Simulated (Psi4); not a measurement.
# UTPSS/cc-pVDZ run of C2F3Si (SMILES [C]#C[Si](F)(F)F)

What is the vertical doublet–quartet gap of C2F3Si at UTPSS/cc-pVDZ? 

The results are computed with Psi4 1.11.

27 further runs of the same task are left out: 27 that didn't finish.

### Step 1. The structure to begin with

The species is C2F3Si (6 atoms), meant as a doublet with charge 0. SMILES: `[C]#C[Si](F)(F)F`. The shape is that of a PBE0-D4/def2-TZVP optimisation.

Bond lengths: C1–C2 1.209 Å, C2–Si3 1.796 Å, Si3–F4 1.568 Å, Si3–F5 1.568 Å, Si3–F6 1.568 Å. Angles: C1–C2–Si3 180.0°, C2–Si3–F4 110.5°, C2–Si3–F5 110.4°, C2–Si3–F6 110.5°, F4–Si3–F5 108.5°, F4–Si3–F6 108.5°, F5–Si3–F6 108.5°.

### Step 2. The energy at UTPSS/cc-pVDZ

c2f3si.dat

```
memory 2200 MB

molecule {
  0 2
  C     -0.330200    -2.361200     0.703200
  C     -0.165800    -1.214800     0.356500
  Si     0.078600     0.488400    -0.158600
  F     -1.011900     0.906200    -1.204900
  F      1.491100     0.664500    -0.816000
  F     -0.019800     1.452900     1.073600
  units angstrom
  symmetry c1
  no_reorient
  no_com
}

set {
  basis                cc-pVDZ
  reference            uks
  puream               true
  e_convergence        1e-09
  d_convergence        1e-08
  scf_type             pk
  dft_radial_points    99
  dft_spherical_points 590
  maxiter              100
}

energy_value, wavefunction = energy("tpss", return_wfn=True)
oeprop(wavefunction, "MULLIKEN_CHARGES", "QUADRUPOLE", "DIPOLE", title="TPSS")
print_variables()
```

Command:

```
$ psi4 -i c2f3si.dat -o c2f3si.out -n 1
```

c2f3si.out:

```text
[...]
  Running in c1 symmetry.
[...]
  Nuclear repulsion =  286.699050461002571
[...]
  Multiplicity = 2
[...]
  Nalpha       = 27
  Nbeta        = 26
[...]
    Number of basis functions: 88
[...]
   @UKS iter   1:  -664.99832553654687   -2.37848e-01   9.17482e-03 DIIS/ADIIS
[...]
   @UKS iter  17:  -665.28921141394198   -5.68434e-13   1.18992e-09 DIIS
[...]
   @S^2 Observed:                7.793044906E-01
[...]
  @UKS Final Energy:  -665.28921141394198
   => Energetics <=
    Nuclear Repulsion Energy =            286.6990504610025710
    One-Electron Energy =               -1491.0503803814112871
    Two-Electron Energy =                 602.3834540988557364
    DFT Exchange-Correlation Energy =     -63.3213355923889623
    Empirical Dispersion Energy =           0.0000000000000000
    VV10 Nonlocal Energy =                  0.0000000000000000
    Total Energy =                       -665.2892114139419846
[...]
 Multipole Moments:
 ------------------------------------------------------------------------------------
     Multipole            Electronic (a.u.)      Nuclear  (a.u.)        Total (a.u.)
 ------------------------------------------------------------------------------------
 L = 1.  Multiply by 2.5417464519 to convert [e a0] to [Debye]
 Dipole X            :         -4.3294246            4.2688913           -0.0605333
 Dipole Y            :        -24.2214040           23.7992108           -0.4221932
 Dipole Z            :          8.4197851           -8.2919293            0.1278558
 Magnitude           :                                                    0.4452623
 L = 2.  Multiply by 1.3450342976 to convert [e a0^2] to [Debye ang]
 Quadrupole XX       :       -136.5415746          107.6141717          -28.9274029
 Quadrupole XY       :        -23.9891472           24.3892679            0.4001206
[...]
  Mulliken Charges: (a.u.)
   Center  Symbol    Alpha    Beta     Spin     Total
       1     C     3.65680  2.50186  1.15493 -0.15866
       2     C     2.89937  3.08456 -0.18520  0.01607
       3    SI     6.59125  6.56525  0.02599  0.84350
       4     F     4.61754  4.61612  0.00142 -0.23366
       5     F     4.61753  4.61611  0.00142 -0.23363
       6     F     4.61752  4.61610  0.00142 -0.23362
   Total alpha = 27.00000, Total beta = 26.00000, Total charge = -0.00000
  Variable Map:
  ----------------------------------------------------------------------------
[...]
```

Run time: 58 s. Hardware: 1 thread of Intel Xeon Platinum 8488C (Sapphire Rapids), shared host; peak memory 1.3 GiB.

### Step 3. The quartet: energy and forces at UTPSS/cc-pVDZ

c2f3si.xyz

```xyz
6
C2F3Si
C     -0.330200    -2.361200     0.703200
C     -0.165800    -1.214800     0.356500
Si     0.078600     0.488400    -0.158600
F     -1.011900     0.906200    -1.204900
F      1.491100     0.664500    -0.816000
F     -0.019800     1.452900     1.073600
```

job.py

```python
import psi4

psi4.set_memory('2200 MB')
psi4.set_num_threads(1)
psi4.core.set_output_file('output.dat', False)

with open('c2f3si.xyz') as f:
    atoms = ''.join(f.readlines()[2:])
mol = psi4.geometry('0 4\n' + atoms + 'symmetry c1\nno_reorient\nno_com')

psi4.set_options({
    'basis': 'cc-pVDZ',
    'reference': 'uks',
    'puream': True,
    'e_convergence': 1e-09,
    'd_convergence': 1e-08,
    'scf_type': 'pk',
    'dft_radial_points': 99,
    'dft_spherical_points': 590,
    'maxiter': 100,
})

e_tot = psi4.gradient("tpss")
print('gradient / Eh bohr^-1')
print(e_tot.np.round(6))
for k, v in sorted(psi4.core.scalar_variables().items()):
    print(f'{k:45s} {v:18.10f}')
```

Command:

```
$ python job.py
```

output.dat (excerpt; [...] marks lines left out):

```text
[...]
  Running in c1 symmetry.
[...]
  Nuclear repulsion =  286.699050461002571
[...]
  Multiplicity = 4
[...]
  Nalpha       = 28
  Nbeta        = 25
[...]
    Number of basis functions: 88
[...]
   @UKS iter   1:  -664.84664924008757   -8.61717e-02   8.08394e-03 ADIIS/DIIS
[...]
   @UKS iter  54:  -665.10933103707907    2.62617e-11   8.99641e-09 DIIS
[...]
   @S^2 Observed:                3.763934030E+00
[...]
  @UKS Final Energy:  -665.10933103707907
   => Energetics <=
    Nuclear Repulsion Energy =            286.6990504610025710
    One-Electron Energy =               -1491.0156531074107988
    Two-Electron Energy =                 602.6015260300810041
    DFT Exchange-Correlation Energy =     -63.3942544207518281
    Empirical Dispersion Energy =           0.0000000000000000
    VV10 Nonlocal Energy =                  0.0000000000000000
    Total Energy =                       -665.1093310370790732
[...]
 Multipole Moments:
 ------------------------------------------------------------------------------------
     Multipole            Electronic (a.u.)      Nuclear  (a.u.)        Total (a.u.)
 ------------------------------------------------------------------------------------
 L = 1.  Multiply by 2.5417464519 to convert [e a0] to [Debye]
 Dipole X            :         -4.3839417            4.2688913           -0.1150504
 Dipole Y            :        -24.4667098           23.7992108           -0.6674990
 Dipole Z            :          8.4785902           -8.2919293            0.1866610
 Magnitude           :                                                    0.7025908
[...]
  -Total Gradient:
     Atom            X                  Y                   Z
    ------   -----------------  -----------------  -----------------
       1        0.035841072287     0.246000806822    -0.073950283215
       2       -0.037384572527    -0.243534445096     0.071692329339
       3        0.004608223756     0.058554781153    -0.020700865762
       4        0.036880634315    -0.020207479969     0.037894826481
       5       -0.046173623521    -0.006742200380     0.025266725373
       6        0.006213598600    -0.034117375247    -0.040244462353
[...]
```

Standard output:

```text
gradient / Eh bohr^-1
[[ 0.035841  0.246001 -0.07395 ]
 [-0.037385 -0.243534  0.071692]
 [ 0.004608  0.058555 -0.020701]
 [ 0.036881 -0.020207  0.037895]
 [-0.046174 -0.006742  0.025267]
 [ 0.006214 -0.034117 -0.040244]]
CURRENT ENERGY                                   -665.1093310371
CURRENT REFERENCE ENERGY                         -665.1093310371
DD SOLVATION ENERGY                                 0.0000000000
DFT FUNCTIONAL TOTAL ENERGY                      -665.1093310371
DFT TOTAL ENERGY                                 -665.1093310371
DFT VV10 ENERGY                                     0.0000000000
DFT XC ENERGY                                     -63.3942544208
GRID ELECTRONS ALPHA                               28.0000006435
GRID ELECTRONS BETA                                25.0000007052
GRID ELECTRONS TOTAL                               53.0000013488
NUCLEAR REPULSION ENERGY                          286.6990504610
ONE-ELECTRON ENERGY                             -1491.0156531074
PCM POLARIZATION ENERGY                             0.0000000000
PE ENERGY                                           0.0000000000
SCF ITERATION ENERGY                             -665.1093310371
SCF ITERATIONS                                     54.0000000000
SCF TOTAL ENERGY                                 -665.1093310371
TWO-ELECTRON ENERGY                               602.6015260301
XC GRID RADIAL POINTS                              99.0000000000
XC GRID SPHERICAL POINTS                          590.0000000000
XC GRID TOTAL POINTS                           334438.0000000000
```

It took 3.1 min on 1 thread of Intel Xeon Platinum 8488C (Sapphire Rapids), shared host; peak memory 1.3 GiB.

### Step 4. Results

At UTPSS/cc-pVDZ:

| quantity | value |
| --- | --- |
| doublet: total energy | -665.28921 Eh |
| doublet: dipole moment | 1.13 D |
| doublet: HOMO energy (highest over α and β) | -7.98 eV |
| doublet: LUMO energy (lowest over α and β) | -6.54 eV |
| doublet: ⟨S²⟩ | 0.779 |
| quartet: total energy | -665.10933 Eh |
| quartet: dipole moment | 1.79 D |
| quartet: HOMO energy (highest over α and β) | -3.26 eV |
| quartet: ⟨S²⟩ | 3.764 |
| quartet: largest force on an atom | 13.337 eV/Å |
| vertical energy of the quartet above the doublet | 4.895 eV |

What this shows: At this shape the quartet lies 4.89 eV (472 kJ/mol) above the doublet. Mulliken charges (doublet) run from -0.23 on F4 to +0.84 on Si3.
